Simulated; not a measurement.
# ReB3C2: one candidate structure

Aim: relax ReB3C2 from this start, ScCo3B2 type (P6/mmm, No. 191), and see where it ends.

Computed with an electronic-structure code (DFT PBE, scalar-relativistic, plane waves, PAW, unless a step's input says otherwise).

### 1 The system as given

It takes space group P6/mmm (No. 191, hexagonal). Conventional cell: a = 4.500 Å, b = 4.500 Å, c = 2.740 Å, α = 90.00°, β = 90.00°, γ = 120.00°. Around Re (site symmetry 6/mmm) lie 6 C at 2.60 Å and 12 B at 2.63 Å and 2 Re at 2.74 Å. B (site symmetry mmm) has 4 C at 1.89 Å and 4 B at 2.25 Å and 4 Re at 2.63 Å in its first shell of neighbours. C (site symmetry -6m2) has 6 B at 1.89 Å and 3 C at 2.60 Å and 3 Re at 2.60 Å in its first shell of neighbours.

Structure file:

```cif
data_structure
_symmetry_space_group_name_H-M 'P6/mmm'
_symmetry_Int_Tables_number 191
_cell_length_a 4.5001
_cell_length_b 4.5001
_cell_length_c 2.7402
_cell_angle_alpha 90.000
_cell_angle_beta 90.000
_cell_angle_gamma 120.000
_cell_volume 48.06
loop_
_atom_site_label
_atom_site_type_symbol
_atom_site_symmetry_multiplicity
_atom_site_Wyckoff_symbol
_atom_site_fract_x
_atom_site_fract_y
_atom_site_fract_z
_atom_site_occupancy
Re1 Re 1 a 0.00000 0.00000 0.00000 1
B1 B 3 g 0.50000 0.00000 0.50000 1
C1 C 2 c 0.33333 0.66667 0.00000 1
```

### 2 Probe: one point at the start

Contents of input.yaml:

```yaml
crystal:
  lattice:
    - [4.500095121, 0.0, 0.0]
    - [-2.2500475605, 3.8971966942, 0.0]
    - [0.0, 0.0, 2.7401883899]
  atoms:
    - { symbol: Re, position: [0.0, 0.0, 0.0] }
    - { symbol: B, position: [0.5, 0.0, 0.5] }
    - { symbol: B, position: [0.5, 0.5, 0.5] }
    - { symbol: B, position: [0.0, 0.5, 0.5] }
    - { symbol: C, position: [0.3333333333, 0.6666666667, 0.0] }
    - { symbol: C, position: [0.6666666667, 0.3333333333, 0.0] }
basis:
  ecutwfc: 420
kpoints:
  mp_grid: { grid: [6, 6, 6] }
hamiltonian:
  xc: pbe
scf:
  occupations: { method: gaussian, width: 0.1 }
  lower_state_search: "off"
output:
  forces: true
  stress: true
  eigenvalues: true
```

Launch:

```sh
$ dft run input.yaml --threads 1 --pin off --max-ram 2560MiB --backend cpu --events-out ev --progress --plain --runs-dir out
```

The program printed, cut to the lines that bear on the results:

```text
Warning: RAYON_NUM_THREADS=1 ignored (pool sized by the plan → 1); use --threads N
[...]
Pseudopotentials: kind: paw
Pseudopotential: Re, paw, valence charge 15, recommended cutoff 420 eV (normal), Re.paw
Pseudopotential: B, paw, valence charge 3, recommended cutoff 420 eV (normal), B.paw
Pseudopotential: C, paw, valence charge 4, recommended cutoff 420 eV (normal), C.paw
Functional definition: PBE
[...]
Crystal: 6 atoms, lattice volume = 48.057 Å³
Basis set: ecut = 420 eV, 939 PW (Γ), exchange–correlation on 64×64×40 points (8 copies of the dense FFT grid, shifted against one another)
Bands: 22, of which v1, the nominal top of the filled ones, is band 16 counted from 1 (15 counted from 0)
Symmetry: 24 space group operations
Space group: P6/mmm (ITA 191), of the structure as read, at distance tolerance 3.6e-5 Å
k-points: 28 of 216
[...]
SCF iter   1: F=—  HF=-11826.720764 eV  |F-HF|=—  |Δ(HF+E_count)|=         —  Δρ=1.02e-2  dr2=7.24e-2  ethr=1.77e-3  ⟨swp⟩=5.1  Hψ=2617  notcnv=0
[...]
SCF iter   6: F=-11826.709503 eV  HF=-11826.709503 eV  |F-HF|=2.60e-10  |Δ(HF+E_count)|=   8.96e-8  Δρ=7.89e-6  dr2=9.10e-9  ethr=3.13e-10  ⟨swp⟩=7.2  Hψ=2624  notcnv=0
[...]
SCF converged after 6 iterations
Free energy (F): -11826.709503 eV
[...]
E sigma→0 (E₀):  -11826.702980 eV
Entropy (-TS):   -0.013045 eV (-2.174 meV/atom)
Fermi energy:    16.471786 eV
[...]
--- Forces (eV/Å), atoms counted from 1 ---
  atom   1  Re     0.00000000     0.00000000     0.00000000
  atom   2  B      0.00000000     0.00000000    -0.00000000
  atom   3  B      0.00000000     0.00000000    -0.00000000
  atom   4  B      0.00000000    -0.00000000     0.00000000
  atom   5  C      0.00000000     0.00000000    -0.00000000
  atom   6  C      0.00000000    -0.00000000     0.00000000
[...]
--- Stress (GPa, compression-positive) ---
      -15.126518      -0.000000      -0.000000
        0.000000     -15.126518       0.000000
       -0.000000       0.000000     -36.715075
  P = ⅓ Tr σ = -22.3227 GPa (-223.227 kbar)
--- Band table (eV; the first three rows and the last of 28) ---
  k-point 0: bands = ["-64.4005", "-26.3915", "-26.3915", "-25.8632", "-1.7914", "2.8046", "6.2171", "6.2171", "9.5587", "9.5587", "10.5350", "11.2827", "16.0058", "16.5189", "16.5189", "16.8382", "17.2541", "17.2541", "18.9050", "18.9050", "19.7589", "19.9479"]
[...]
```

Wall time 3.1 s (1 thread of Arm Neoverse N1, shared host); peak memory 0.32 GiB.

The probe gives pressure -22.3 GPa, largest force 0.00 eV/Å, gap on this mesh none (metal). With stress or forces this large, a rough relaxation on a coarse mesh goes ahead of the careful one.

### 3 Coarse relaxation

Edit input.yaml of step 2 so:

```diff
@@ -25 +25,6 @@
   eigenvalues: true
+relax:
+  adjacent_minimum: "off"
+  f_tol: 0.04
+  max_steps: 70
+  cell: { stress_tol: 0.4 }
```

Launch:

```sh
$ dft run input.yaml --threads 1 --pin off --max-ram 2560MiB --backend cpu --events-out ev --progress --plain --runs-dir out
```

The program printed:

```text
Warning: RAYON_NUM_THREADS=1 ignored (pool sized by the plan → 1); use --threads N
Engine: dft, aarch64-unknown-linux-gnu
Pseudopotentials: kind: paw
Pseudopotential: Re, paw, valence charge 15, recommended cutoff 420 eV (normal), Re.paw
Pseudopotential: B, paw, valence charge 3, recommended cutoff 420 eV (normal), B.paw
Pseudopotential: C, paw, valence charge 4, recommended cutoff 420 eV (normal), C.paw
Functional definition: PBE
  parameter kappa = 0.804
  parameter beta = 0.06672455060314922
  exchange = pbe_x(kappa = kappa, mu = beta*pi^2/3)
  correlation = pbe_c(beta = beta)
Crystal: 6 atoms, lattice volume = 48.057 Å³
Basis set: ecut = 420 eV, 939 PW (Γ), exchange–correlation on 64×64×40 points (8 copies of the dense FFT grid, shifted against one another)
Bands: 22, of which v1, the nominal top of the filled ones, is band 16 counted from 1 (15 counted from 0)
Symmetry: 24 space group operations
Space group: P6/mmm (ITA 191), of the structure as read, at distance tolerance 3.6e-5 Å
k-points: 28 of 216
Non-local potential: Re, projectors of the file, l = 0: 3, l = 1: 2, l = 2: 2, l = 3: 1
Non-local potential: B, projectors of the file, l = 0: 2, l = 1: 2, l = 2: 1
Non-local potential: C, projectors of the file, l = 0: 2, l = 1: 2, l = 2: 1
PAW form: soft (Blöchl's): semilocal exchange-correlation on the pseudo side does not see the compensation charge
PAW one-centre angular grid: Re, 590 points (default); XC on 64 Gauss nodes
PAW one-centre angular grid: B, 110 points (default); XC on 64 Gauss nodes
PAW one-centre angular grid: C, 110 points (default); XC on 64 Gauss nodes
Initial density: superposition of atomic densities (neutral atoms: chi_scale 0, normalization atom), corrected by the library's trained network
Initial wavefunctions: pseudopotential atomic-orbital guess
Functional: x = pbe(κ = 0.804, μ = 0.2195149727645171), c = pbe(β = 0.06672455060314922)
SCF iter   1: F=—  HF=-11826.720764 eV  |F-HF|=—  |Δ(HF+E_count)|=         —  Δρ=1.02e-2  dr2=7.24e-2  ethr=1.77e-3  ⟨swp⟩=5.1  Hψ=2617  notcnv=0
preconditioner: auto → none  [metal: Δε(μ)=0.043 eV  Ē_g=9.080 eV  σ=0.100 eV  W_gap=0.24  n_scr=8 (ndim 8)  ℏωp=26.2 eV  f_vac=0.000  D(μ)=2.39/eV (n_scr^D=26)  sad-step TF]
SCF iter   2: F=—  HF=-11826.715735 eV  |F-HF|=—  |Δ(HF+E_count)|=   5.03e-3  Δρ=6.76e-3  dr2=4.43e-2  ethr=2.26e-4  ⟨swp⟩=1.0  Hψ=840  notcnv=0
SCF iter   3: F=—  HF=-11826.709590 eV  |F-HF|=—  |Δ(HF+E_count)|=   6.15e-3  Δρ=9.36e-4  dr2=3.55e-4  ethr=1.39e-4  ⟨swp⟩=1.7  Hψ=614  notcnv=0
SCF iter   4: F=—  HF=-11826.709480 eV  |F-HF|=—  |Δ(HF+E_count)|=   1.10e-4  Δρ=2.52e-4  dr2=2.09e-5  ethr=1.11e-6  ⟨swp⟩=2.0  Hψ=888  notcnv=0
SCF iter   5: F=—  HF=-11826.709503 eV  |F-HF|=—  |Δ(HF+E_count)|=   2.33e-5  Δρ=3.82e-5  dr2=7.51e-7  ethr=6.54e-8  ⟨swp⟩=2.0  Hψ=882  notcnv=0
SCF iter   6: F=-11826.709503 eV  HF=-11826.709503 eV  |F-HF|=2.46e-10  |Δ(HF+E_count)|=   8.96e-8  Δρ=7.89e-6  dr2=9.09e-9  ethr=3.13e-10  ⟨swp⟩=7.2  Hψ=2627  notcnv=0
SCF 1 converged in 6 iterations: F = -11826.709503 eV  dr2 = 9.09e-9
relax step   1: F+E_penalty+E_count = -11826.70950288 eV  Δ(F+E_penalty+E_count) = +0.000e0 eV  max|allowed force component| = 1.789e-16 eV/Å  Δτ_max = 0.0000 Å  P = -22.323 GPa  Ω = 48.057 Å³  (6 SCF iters, dr2 threshold 1.00e-7 eV, accepted)
Crystal: 6 atoms, lattice volume = 45.030 Å³
Basis set: ecut = 420 eV, 903 PW (Γ), exchange–correlation on 64×64×40 points (8 copies of the dense FFT grid, shifted against one another)
Initial density: handed on by an earlier stage of this run
Initial wavefunctions: those handed on with the density
iter 1 solved again at ethr=9.90e-4 eV; its pass at ethr=3.10e-3 eV (dr2=3.17e-1 eV) is discarded
SCF iter   1: F=—  HF=-11827.089312 eV  |F-HF|=—  |Δ(HF+E_count)|=         —  Δρ=1.94e-2  dr2=3.18e-1  ethr=9.90e-4  ⟨swp⟩=1.0  Hψ=3530  notcnv=0
preconditioner: auto → none  [metal: Δε(μ)=0.007 eV  Ē_g=9.654 eV  σ=0.100 eV  W_gap=0.04  n_scr=8 (ndim 8)  ℏωp=27.1 eV  f_vac=0.000  D(μ)=2.51/eV (n_scr^D=26)]
SCF iter   2: F=—  HF=-11827.046252 eV  |F-HF|=—  |Δ(HF+E_count)|=   4.31e-2  Δρ=6.85e-3  dr2=4.59e-2  ethr=9.90e-4  ⟨swp⟩=1.8  Hψ=678  notcnv=0
SCF iter   3: F=—  HF=-11827.039498 eV  |F-HF|=—  |Δ(HF+E_count)|=   6.75e-3  Δρ=9.69e-4  dr2=4.82e-4  ethr=1.43e-4  ⟨swp⟩=1.0  Hψ=617  notcnv=0
SCF iter   4: F=—  HF=-11827.039446 eV  |F-HF|=—  |Δ(HF+E_count)|=   5.20e-5  Δρ=2.63e-4  dr2=1.26e-5  ethr=1.51e-6  ⟨swp⟩=2.3  Hψ=881  notcnv=0
SCF iter   5: F=—  HF=-11827.039448 eV  |F-HF|=—  |Δ(HF+E_count)|=   1.93e-6  Δρ=5.84e-5  dr2=9.99e-7  ethr=3.94e-8  ⟨swp⟩=2.3  Hψ=929  notcnv=0
SCF iter   6: F=-11827.039448 eV  HF=-11827.039448 eV  |F-HF|=4.48e-9  |Δ(HF+E_count)|=   6.09e-8  Δρ=7.27e-6  dr2=1.34e-8  ethr=1.87e-9  ⟨swp⟩=5.5  Hψ=2545  notcnv=0
SCF 2 converged in 6 iterations: F = -11827.039448 eV  dr2 = 1.34e-8
relax step   2: F+E_penalty+E_count = -11827.03944756 eV  Δ(F+E_penalty+E_count) = -3.299e-1 eV  max|allowed force component| = 2.128e-16 eV/Å  Δτ_max = 0.0000 Å  P = -4.114 GPa  Ω = 45.030 Å³  energy of the carried Pulay correction = +6.223e-3 eV  (6 SCF iters, dr2 threshold 6.00e-7 eV, accepted)
Crystal: 6 atoms, lattice volume = 44.071 Å³
Basis set: ecut = 420 eV, 879 PW (Γ), exchange–correlation on 64×64×40 points (8 copies of the dense FFT grid, shifted against one another)
iter 1 solved again at ethr=7.93e-6 eV; its pass at ethr=3.10e-3 eV (dr2=2.54e-3 eV) is discarded
SCF iter   1: F=—  HF=-11827.067279 eV  |F-HF|=—  |Δ(HF+E_count)|=         —  Δρ=2.44e-3  dr2=1.87e-3  ethr=7.93e-6  ⟨swp⟩=1.6  Hψ=3518  notcnv=0
preconditioner: auto → none  [insulator: Δε(μ)=0.237 eV  Ē_g=9.810 eV  σ=0.100 eV  W_gap=0.58  n_scr=8 (ndim 8)  ℏωp=27.4 eV  f_vac=0.000  D(μ)=1.88/eV (n_scr^D=8)  ε∞_Penn≈8.8]
SCF iter   2: F=—  HF=-11827.066965 eV  |F-HF|=—  |Δ(HF+E_count)|=   3.14e-4  Δρ=1.11e-3  dr2=3.14e-4  ethr=5.83e-6  ⟨swp⟩=1.2  Hψ=623  notcnv=0
SCF iter   3: F=—  HF=-11827.066923 eV  |F-HF|=—  |Δ(HF+E_count)|=   4.17e-5  Δρ=1.78e-4  dr2=1.19e-5  ethr=9.83e-7  ⟨swp⟩=1.3  Hψ=639  notcnv=0
iter 4 did not close the SCF: its close was put off for the readings that it lacked (scf_convergence_deferred on its scf_iter line)
SCF iter   4: F=-11827.066920 eV  HF=-11827.066920 eV  |F-HF|=3.23e-8  |Δ(HF+E_count)|=   2.61e-6  Δρ=2.85e-5  dr2=1.63e-7  ethr=3.71e-8  ⟨swp⟩=2.0  Hψ=919  notcnv=0
iter 5 did not close the SCF: its close was put off for the readings that it lacked (scf_convergence_deferred on its scf_iter line)
SCF iter   5: F=-11827.066920 eV  HF=-11827.066920 eV  |F-HF|=5.91e-10  |Δ(HF+E_count)|=   3.14e-8  Δρ=6.09e-6  dr2=6.28e-9  ethr=5.09e-10  ⟨swp⟩=2.0  Hψ=826  notcnv=0
SCF iter   6: F=-11827.066920 eV  HF=-11827.066920 eV  |F-HF|=3.64e-11  |Δ(HF+E_count)|=  1.46e-10  Δρ=4.45e-7  dr2=6.23e-11  ethr=1.96e-11  ⟨swp⟩=1.1  Hψ=1762  notcnv=0
SCF 3 converged in 6 iterations: F = -11827.066920 eV  dr2 = 6.23e-11
relax step   3: F+E_penalty+E_count = -11827.06692033 eV  Δ(F+E_penalty+E_count) = -2.747e-2 eV  max|allowed force component| = 1.480e-16 eV/Å  Δτ_max = 0.0000 Å  P = +0.461 GPa  Ω = 44.071 Å³  energy of the carried Pulay correction = +8.683e-3 eV  (6 SCF iters, dr2 threshold 6.00e-7 eV, accepted)
Crystal: 6 atoms, lattice volume = 44.164 Å³
iter 1 solved again at ethr=6.95e-8 eV; its pass at ethr=3.10e-3 eV (dr2=2.22e-5 eV) is discarded
SCF iter   1: F=—  HF=-11827.066884 eV  |F-HF|=—  |Δ(HF+E_count)|=         —  Δρ=2.33e-4  dr2=2.26e-5  ethr=6.95e-8  ⟨swp⟩=2.8  Hψ=3257  notcnv=0
preconditioner: auto → none  [insulator: Δε(μ)=0.235 eV  Ē_g=9.789 eV  σ=0.100 eV  W_gap=0.62  n_scr=8 (ndim 8)  ℏωp=27.4 eV  f_vac=0.000  D(μ)=1.90/eV (n_scr^D=8)  ε∞_Penn≈8.8]
SCF iter   2: F=—  HF=-11827.066892 eV  |F-HF|=—  |Δ(HF+E_count)|=   8.63e-6  Δρ=9.78e-5  dr2=3.40e-6  ethr=6.95e-8  ⟨swp⟩=1.7  Hψ=734  notcnv=0
iter 3 did not close the SCF: its close was put off for the readings that it lacked (scf_convergence_deferred on its scf_iter line)
SCF iter   3: F=-11827.066892 eV  HF=-11827.066892 eV  |F-HF|=1.08e-7  |Δ(HF+E_count)|=   5.06e-7  Δρ=2.06e-5  dr2=1.64e-7  ethr=1.06e-8  ⟨swp⟩=1.2  Hψ=623  notcnv=0
iter 4 did not close the SCF: its close was put off for the readings that it lacked (scf_convergence_deferred on its scf_iter line)
SCF iter   4: F=-11827.066892 eV  HF=-11827.066892 eV  |F-HF|=2.58e-10  |Δ(HF+E_count)|=   3.53e-8  Δρ=2.90e-6  dr2=1.61e-9  ethr=5.14e-10  ⟨swp⟩=2.0  Hψ=916  notcnv=0
iter 5 did not close the SCF: its close was put off for the readings that it lacked (scf_convergence_deferred on its scf_iter line)
SCF iter   5: F=-11827.066892 eV  HF=-11827.066892 eV  |F-HF|=5.46e-12  |Δ(HF+E_count)|=  3.31e-10  Δρ=6.07e-7  dr2=6.33e-11  ethr=5.04e-12  ⟨swp⟩=2.3  Hψ=951  notcnv=0
SCF iter   6: F=-11827.066892 eV  HF=-11827.066892 eV  |F-HF|=1.82e-12  |Δ(HF+E_count)|=    0.00e0  Δρ=4.36e-8  dr2=5.16e-13  ethr=1.00e-12  ⟨swp⟩=1.0  Hψ=1344  notcnv=0
SCF 4 converged in 6 iterations: F = -11827.066892 eV  dr2 = 5.16e-13
relax step   4: F+E_penalty+E_count = -11827.06689189 eV  Δ(F+E_penalty+E_count) = +2.844e-5 eV  max|allowed force component| = 3.778e-16 eV/Å  Δτ_max = 0.0000 Å  P = -0.035 GPa  Ω = 44.164 Å³  energy of the carried Pulay correction = +8.446e-3 eV  (6 SCF iters, dr2 threshold 6.00e-7 eV, accepted)
Basis set: ecut = 420 eV, 879 PW (Γ), exchange–correlation on 60×60×36 points (8 copies of the dense FFT grid, shifted against one another)
Initial wavefunctions: pseudopotential atomic-orbital guess (no wavefunctions were taken with the density)
iter 1 solved again at ethr=3.22e-8 eV; its pass at ethr=3.10e-3 eV (dr2=1.03e-5 eV) is discarded
SCF iter   1: F=—  HF=-11827.060263 eV  |F-HF|=—  |Δ(HF+E_count)|=         —  Δρ=3.21e-4  dr2=6.98e-6  ethr=3.22e-8  ⟨swp⟩=3.6  Hψ=4307  notcnv=0
preconditioner: auto → none  [insulator: Δε(μ)=0.235 eV  Ē_g=9.789 eV  σ=0.100 eV  W_gap=0.62  n_scr=8 (ndim 8)  ℏωp=27.4 eV  f_vac=0.000  D(μ)=1.91/eV (n_scr^D=8)  ε∞_Penn≈8.8]
SCF iter   2: F=—  HF=-11827.060302 eV  |F-HF|=—  |Δ(HF+E_count)|=   3.98e-5  Δρ=1.56e-4  dr2=1.29e-6  ethr=2.18e-8  ⟨swp⟩=2.0  Hψ=1050  notcnv=0
SCF iter   3: F=—  HF=-11827.060303 eV  |F-HF|=—  |Δ(HF+E_count)|=   4.88e-7  Δρ=1.65e-5  dr2=2.16e-8  ethr=4.02e-9  ⟨swp⟩=2.2  Hψ=1028  notcnv=0
iter 4 did not close the SCF: its close was put off for the readings that it lacked (scf_convergence_deferred on its scf_iter line)
SCF iter   4: F=-11827.060303 eV  HF=-11827.060303 eV  |F-HF|=4.09e-10  |Δ(HF+E_count)|=   3.84e-8  Δρ=2.50e-6  dr2=1.45e-9  ethr=6.76e-11  ⟨swp⟩=2.0  Hψ=925  notcnv=0
iter 5 did not close the SCF: its close was put off for the readings that it lacked (scf_convergence_deferred on its scf_iter line)
SCF iter   5: F=-11827.060303 eV  HF=-11827.060303 eV  |F-HF|=4.00e-11  |Δ(HF+E_count)|=  2.67e-10  Δρ=4.28e-7  dr2=6.23e-11  ethr=4.53e-12  ⟨swp⟩=2.1  Hψ=922  notcnv=0
SCF iter   6: F=-11827.060303 eV  HF=-11827.060303 eV  |F-HF|=3.64e-12  |Δ(HF+E_count)|=  5.46e-12  Δρ=8.84e-8  dr2=3.31e-12  ethr=1.00e-12  ⟨swp⟩=2.0  Hψ=1774  notcnv=0
SCF 5 converged in 6 iterations: F = -11827.060303 eV  dr2 = 3.31e-12
relax step   5: F+E_penalty+E_count = -11827.06030288 eV  Δ(F+E_penalty+E_count) = +6.589e-3 eV  max|allowed force component| = 3.978e-16 eV/Å  Δτ_max = 0.0000 Å  P = -0.185 GPa  Ω = 44.164 Å³  stress off target by 2.17e-1 GPa  SCF on the basis re-selected at this cell (its energy is not comparable with the rows above)  (6 SCF iters)
basis re-selected at this cell: Δ(F+E_penalty+E_count) = +6.589e-3 eV, ΔP = -0.150 GPa vs the last step (what re-selecting the basis moved, of the pressure what is left beyond the Pulay correction that the steps carried, after the strain that the cell walked since its last selection, with what the two solves' SCF thresholds leave and, on support functions, any second-order correction that the steps lacked; it is no measure of the basis error at this ecutwfc). The dense FFT grid was sized anew with the basis: this SCF ran on 30×30×18 points, the steps before it on 32×32×20, so part of this shift can come from that change (see relax.cell in the input reference). This SCF's stress stands 2.17e-1 GPa from its target on what of the cell is left free (relax.cell.stress_tol is 4.00e-1 GPa) and its largest allowed force component is 3.98e-16 eV/Å (relax.f_tol is 4.00e-2 eV/Å): within both
SCF converged after 6 iterations
Free energy (F): -11827.060303 eV
Harris-Foulkes:  -11827.060303 eV  (|F-HF|=3.64e-12)
Internal energy: -11827.050775 eV  (E = F + TS)
E sigma→0 (E₀):  -11827.055539 eV
Entropy (-TS):   -0.009528 eV (-1.588 meV/atom)
Fermi energy:    18.279545 eV
--- Per-component energies (eV) ---
  E_band       = -15.347803
  E_kinetic    = 861.643257
  E_local      = -1129.898280  (includes V_loc(G=0)·N_el)
  E_nonlocal   = 139.471977
  E_hartree    = 406.685803
  E_xc         = -595.956415
  E_vxc        = -537.565073  (∫ρ·V_xc dr)
  E_paw        = -9091.693748  (= ΣΔE_a)
  E_vpaw       = -162.371161  (= ΣTr[D̂ρ^β])
  E_aug_tail   = -0.000074  (compensation charges beyond the density's cutoff)
  E_ewald      = -2417.303294
  E_smearing   = -0.009528  (= −TS)
  E_closure    = -0.000000  (closes the sum)
  Σ components = -11827.060303   (vs F -11827.060303, Δ=0.00e0)
--- Forces (eV/Å), atoms counted from 1 ---
  atom   1  Re     0.00000000     0.00000000     0.00000000
  atom   2  B      0.00000000     0.00000000     0.00000000
  atom   3  B      0.00000000    -0.00000000     0.00000000
  atom   4  B      0.00000000    -0.00000000     0.00000000
  atom   5  C     -0.00000000     0.00000000     0.00000000
  atom   6  C      0.00000000    -0.00000000    -0.00000000
  max |Σ_I F_I| component: 9.24e-31 eV/Å
--- Stress (GPa, compression-positive) ---
       -0.217405       0.000000      -0.000000
       -0.000000      -0.217405       0.000000
       -0.000000       0.000000      -0.120559
  P = ⅓ Tr σ = -0.1851 GPa (-1.851 kbar)
--- Band table (eV; the first three rows and the last of 28) ---
  k-point 0: bands = ["-62.8107", "-24.8549", "-24.8549", "-24.1349", "-1.0623", "3.7161", "7.1220", "7.1220", "10.6254", "10.6254", "11.6813", "12.9726", "17.9108", "18.4377", "18.4377", "18.5136", "18.9571", "18.9571", "20.5999", "20.5999", "22.0691", "22.0691"]
  k-point 1: bands = ["-62.7929", "-24.8253", "-24.8253", "-24.3985", "-0.5720", "4.1937", "7.4826", "7.4826", "10.2378", "10.7582", "10.7582", "13.7187", "15.2175", "16.9927", "16.9927", "18.8397", "19.0391", "19.0391", "19.7274", "19.7274", "22.1646", "22.1646"]
  k-point 2: bands = ["-62.7572", "-24.9020", "-24.7658", "-24.7658", "0.8354", "5.6033", "6.7335", "8.4045", "8.4045", "10.8379", "10.8379", "11.4113", "16.0957", "16.0957", "16.6008", "16.6008", "17.4802", "19.2437", "19.2437", "19.6187", "22.6144", "22.6144"]
  k-point 27: bands = ["-62.7393", "-25.1426", "-24.7411", "-24.7411", "4.5708", "4.5708", "5.2975", "5.2975", "8.6766", "11.4490", "12.5893", "12.5893", "13.8643", "13.8643", "18.0447", "18.0447", "18.3129", "18.8290", "20.0565", "20.0565", "20.4200", "22.5324"]
--- Relaxed structure (4 steps of the walk, 4 accepted, 1 SCFs on fresh bases) ---
  F+E_penalty+E_count = -11827.06030288 eV   max|allowed force component| = 3.978e-16 eV/Å   (the final SCF, on the basis selected at the relaxed cell)
  cell:  # Å, volume = 44.1640 Å³
    - [4.409681524058264, 0.0, 5.164989793172763e-34]
    - [-2.204840762029132, 3.818896222433337, -4.544702154678901e-18]
    - [2.177345523772296e-34, -3.1954610087518893e-18, 2.622549921743541]
  atoms:
    - { symbol: Re, position: [3.8655733657445757e-35, -2.4741343804008766e-35, -1.952349488376193e-36] }
    - { symbol: B, position: [0.5, 4.81482486096809e-35, 0.5] }
    - { symbol: B, position: [0.5, 0.5, 0.5] }
    - { symbol: B, position: [2.0918747346293391e-19, 0.5, 0.5] }
    - { symbol: C, position: [0.3333333333333333, 0.6666666666666667, 1.925929944387236e-34] }
    - { symbol: C, position: [0.6666666666666667, 0.3333333333333333, 1.925929944387236e-34] }
```

Run time: 18 s. Hardware: 1 thread of Arm Neoverse N1, shared host; peak memory 0.33 GiB.

Step by step:

```
step  energy from step 1 (eV/cell)  largest force component (eV/Å)  pressure (GPa)  volume (Å³)
   1                        0.0000                          0.0000          -22.32        48.06
   2                       -0.3299                          0.0000           -4.11        45.03
   3                       -0.3574                          0.0000            0.46        44.07
   4                       -0.3574                          0.0000           -0.03        44.16
   5                       -0.3508                          0.0000           -0.19        44.16
```

Step 1 is the start. Step 5 repeats the geometry before it on a plane-wave basis chosen anew for that cell, so its energy need not be comparable with the rows above.

|  | before | after | change |
| --- | --- | --- | --- |
| a (Å) | 4.500 | 4.410 | -2.0 % |
| b (Å) | 4.500 | 4.410 | -2.0 % |
| c (Å) | 2.740 | 2.623 | -4.3 % |
| volume (Å³/atom) | 8.01 | 7.36 | -8.1 % |
| shortest distance (Å) | 1.888 | 1.828 | -3.2 % |
| space group (0.01 Å) | P6/mmm | P6/mmm | same |

Forces and stress were held to the start's 24 operations: a distortion of lower symmetry was not tested.

[end of part 1 of 2]
